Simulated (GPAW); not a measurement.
A calculation with GPAW 26.7.0 of Zr3MoC (ASE script, Cartesian positions):

Contents of run.py:

```python
from ase.filters import FrechetCellFilter
from ase.io import read, write
from ase.optimize import BFGS
from gpaw import GPAW, PW

atoms = read('Zr3MoC.xyz')

calc = GPAW(mode=PW(800),
            xc='PBE',
            kpts={'size': (5, 5, 5), 'gamma': True},
            occupations={'name': 'fermi-dirac', 'width': 0.05},
            nbands=49,
            convergence={'density': 1e-05, 'forces': 0.0001},
            maxiter=150,
            txt='gpaw.txt')
atoms.calc = calc
opt = BFGS(FrechetCellFilter(atoms), trajectory='relax.traj', logfile='-')
done = opt.run(fmax=0.02, steps=60)
calc.write('gs.gpw')
write('result.traj', atoms)
print('Converged:', done)
print('Cell:', atoms.cell.cellpar().round(4))
print('Volume:', round(atoms.get_volume(), 4))
print(atoms.get_scaled_positions().round(5))
```

Contents of Zr3MoC.xyz:

```xyz
5
Lattice="4.9425100000 0.0000000000 0.0000000000 0.0000000000 4.9425100000 0.0000000000 0.0000000000 0.0000000000 4.9425100000" Properties=species:S:1:pos:R:3 pbc="T T T"
Zr     2.4712550000      0.0000000000      0.0000000000
Zr     0.0000000000      2.4712550000      0.0000000000
Zr     0.0000000000      0.0000000000      2.4712550000
Mo     0.0000000000      0.0000000000      0.0000000000
C      2.4712550000      2.4712550000      2.4712550000
```

Potentials or basis: GPAW PAW data sets (gpaw-data 1.2.1), pw.

Run with:

```console
$ OMP_NUM_THREADS=1 python run.py
```

The cell was built by a generator and needn't be a form met in nature.

Problem. Write the same calculation in another form: ASE script, structure typed inline.

Solution. As run:

File run.py:

```python
from ase import Atoms
from ase.filters import FrechetCellFilter
from ase.io import write
from ase.optimize import BFGS
from gpaw import GPAW, PW

atoms = Atoms(['Zr', 'Zr', 'Zr', 'Mo', 'C'],
              cell=[[4.94251, 0.0, 0.0],
                    [0.0, 4.94251, 0.0],
                    [0.0, 0.0, 4.94251]],
              scaled_positions=[[0.5, 0.0, 0.0],
                                [0.0, 0.5, 0.0],
                                [0.0, 0.0, 0.5],
                                [0.0, 0.0, 0.0],
                                [0.5, 0.5, 0.5]],
              pbc=True)

calc = GPAW(mode=PW(800),
            xc='PBE',
            kpts={'size': (5, 5, 5), 'gamma': True},
            occupations={'name': 'fermi-dirac', 'width': 0.05},
            nbands=49,
            convergence={'density': 1e-05, 'forces': 0.0001},
            maxiter=150,
            txt='gpaw.txt')
atoms.calc = calc
opt = BFGS(FrechetCellFilter(atoms), trajectory='relax.traj', logfile='-')
done = opt.run(fmax=0.02, steps=60)
calc.write('gs.gpw')
write('result.traj', atoms)
print('Converged:', done)
print('Cell:', atoms.cell.cellpar().round(4))
print('Volume:', round(atoms.get_volume(), 4))
print(atoms.get_scaled_positions().round(5))
```

Potentials or basis: GPAW PAW data sets (gpaw-data 1.2.1), pw.

Command:

```sh
$ OMP_NUM_THREADS=1 python run.py
```

Both were run:

|  | ASE script, Cartesian positions | ASE script, structure typed inline |
| --- | --- | --- |
| Relaxed volume | 24.24 Å³/atom | 24.24 Å³/atom |
| Relaxed cell | a = 4.949 Å, b = 4.949 Å, c = 4.949 Å, α = 90.00°, β = 90.00°, γ = 90.00° | a = 4.949 Å, b = 4.949 Å, c = 4.949 Å, α = 90.00°, β = 90.00°, γ = 90.00° |
| Space group after relaxing (to 0.05 Å) | Pm-3m (No. 221) | Pm-3m (No. 221) |
| Energy gained by relaxing | 0.1 meV/atom | 0.1 meV/atom |
| Ionic steps | 3 | 3 |
| Pressure after relaxing | 0.0 GPa | 0.0 GPa |
| Band gap on the k mesh | none (metal or under the smearing width) | none (metal or under the smearing width) |

Keys that steer only the numerical path or the files written may differ.

Caveat: the real-space grid changes only in steps as the cell moves.

Of two timed runs behind this (PBE cell relaxation; inputs of 5 atoms), the shorter needed 3 min of wall time and the longer 3.9 min, on one thread of Arm Neoverse V1 or Arm Neoverse V2. The hosts were shared, so the times are rough.
